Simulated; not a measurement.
# Sc3Re: what a guessed cell relaxes into, part 2 of 4

The task: take a trial cell of Sc3Re to zero force and stress.

DFT PBE, scalar-relativistic, plane waves, PAW. The steps go on from the part before.

## (4) Another rough relaxation

The end of the coarse run is made exact in the group found at a tolerance of 0.06 Å and reduced to its primitive cell.

File input.yaml:

```yaml
crystal:
  lattice:
    - [5.782716107, 0.0, 0.0]
    - [-2.8913580535, 5.0079790516, 0.0]
    - [0.0, 0.0, 2.7855818964]
  atoms:
    - { symbol: Sc, position: [0.5, 0.0, 0.5] }
    - { symbol: Sc, position: [0.0, 0.5, 0.5] }
    - { symbol: Sc, position: [0.5, 0.5, 0.5] }
    - { symbol: Re, position: [0.0, 0.0, 0.5] }
basis:
  ecutwfc: 420
kpoints:
  mp_grid: { grid: [3, 3, 6] }
hamiltonian:
  xc: pbe
scf:
  occupations: { method: gaussian, width: 0.1 }
  lower_state_search: "off"
output:
  forces: true
  stress: true
  eigenvalues: true
relax:
  adjacent_minimum: "off"
  f_tol: 0.04
  max_steps: 70
  cell: { stress_tol: 0.4 }
```

Started as:

```sh
$ dft run input.yaml --threads 1 --pin off --max-ram 2560MiB --backend cpu --events-out ev --progress --plain --runs-dir out
```

What it wrote (excerpt; [...] marks lines left out):

```text
[...]
relax step   4: F+E_penalty+E_count = -17273.75189494 eV  Δ(F+E_penalty+E_count) = -1.681e-4 eV  max|allowed force component| = 7.599e-29 eV/Å  Δτ_max = 0.0000 Å  P = -0.052 GPa  Ω = 81.170 Å³  stress off target by 1.24e-1 GPa  SCF on the basis re-selected at this cell (its energy is not [...]
SCF converged after 6 iterations
Free energy (F): -17273.751895 eV
[...]
E sigma→0 (E₀):  -17273.746298 eV
[...]
  cell:  # Å, volume = 81.1703 Å³
    - [5.767317266669604, 0.0, 0.0]
    - [-2.883658633334802, 4.994643264620509, 8.26904349932195e-19]
    - [0.0, 4.59947967734502e-19, 2.817856702373277]
  atoms:
    - { symbol: Sc, position: [0.49999999999999994, -4.81482486096809e-35, 0.5] }
    - { symbol: Sc, position: [-2.3022063006608374e-20, 0.49999999999999994, 0.5] }
    - { symbol: Sc, position: [0.49999999999999994, 0.49999999999999994, 0.5] }
    - { symbol: Re, position: [-6.018531076210112e-36, -1.2037062152420224e-35, 0.5] }
```

Run time: 7.2 s. Hardware: 1 thread of Arm Neoverse V2, shared host; peak memory 0.35 GiB.

## (5) Spin check on a coarse mesh

File input.yaml:

```yaml
crystal:
  lattice:
    - [5.7673172667, 0.0, 0.0]
    - [-2.8836586333, 4.9946432646, 0.0]
    - [0.0, 0.0, 2.8178567024]
  atoms:
    - { symbol: Sc, position: [0.5, 0.0, 0.5], spin: 1.0 }
    - { symbol: Sc, position: [0.0, 0.5, 0.5], spin: 1.0 }
    - { symbol: Sc, position: [0.5, 0.5, 0.5], spin: 1.0 }
    - { symbol: Re, position: [0.0, 0.0, 0.5], spin: 1.0 }
basis:
  ecutwfc: 420
kpoints:
  mp_grid: { grid: [3, 3, 6] }
hamiltonian:
  xc: pbe
scf:
  occupations: { method: gaussian, width: 0.1 }
  lower_state_search: "off"
output:
  forces: true
  stress: true
  eigenvalues: true
  populations: true
magnetization:
  spin_polarized: true
```

Started as:

```sh
$ dft run input.yaml --threads 1 --pin off --max-ram 2560MiB --backend cpu --events-out ev --progress --plain --runs-dir out
```

What it wrote (excerpt; [...] marks lines left out):

```text
[...]
SCF converged after 17 iterations
Magnetization: 0.0000 μB (24.0000 up, 24.0000 down)
Absolute magnetization: 0.0000 μB (∫|ρ↑−ρ↓|, with the PAW one-centre terms)
Spin contamination: 0.0000 ħ² per cell (⟨S²⟩ above its minimum at these occupations)
[...]
       -0.124123       0.000000       0.000000
        0.000000      -0.124123       0.000000
        0.000000       0.000000       0.092393
  P = ⅓ Tr σ = -0.0520 GPa (-0.520 kbar)
--- Band table (eV; the first three rows and the last of 24) ---
[...]
--- Löwdin populations: 4 sites ---
  site symbol       q [e]    m [muB]
     0     Sc     10.8119     0.0000
     1     Sc     10.8119     0.0000
     2     Sc     10.8119     0.0000
     3     Re     15.1091     0.0000
  spilling = 0.009483 (of n_electrons = 48.000000)
```

It took 7.4 s on 1 thread of Arm Neoverse V2, shared host; peak memory 0.37 GiB.

Site by site:

| atom | Löwdin electrons |
| --- | --- |
| Sc1 | 10.81 |
| Sc2 | 10.81 |
| Sc3 | 10.81 |
| Re4 | 15.11 |

The Löwdin counts miss 0.46 of the 48 electrons, which the atomic orbitals do not span, so they are no charges.

The same cell is solved with trial moments on Re and Sc. The largest site moment that stays is 0.00 μB and the cell's total 0.00 μB. The workflow keeps spin only above 0.25 μB on a site, so the next run goes without spin.

[end of part 2 of 4]
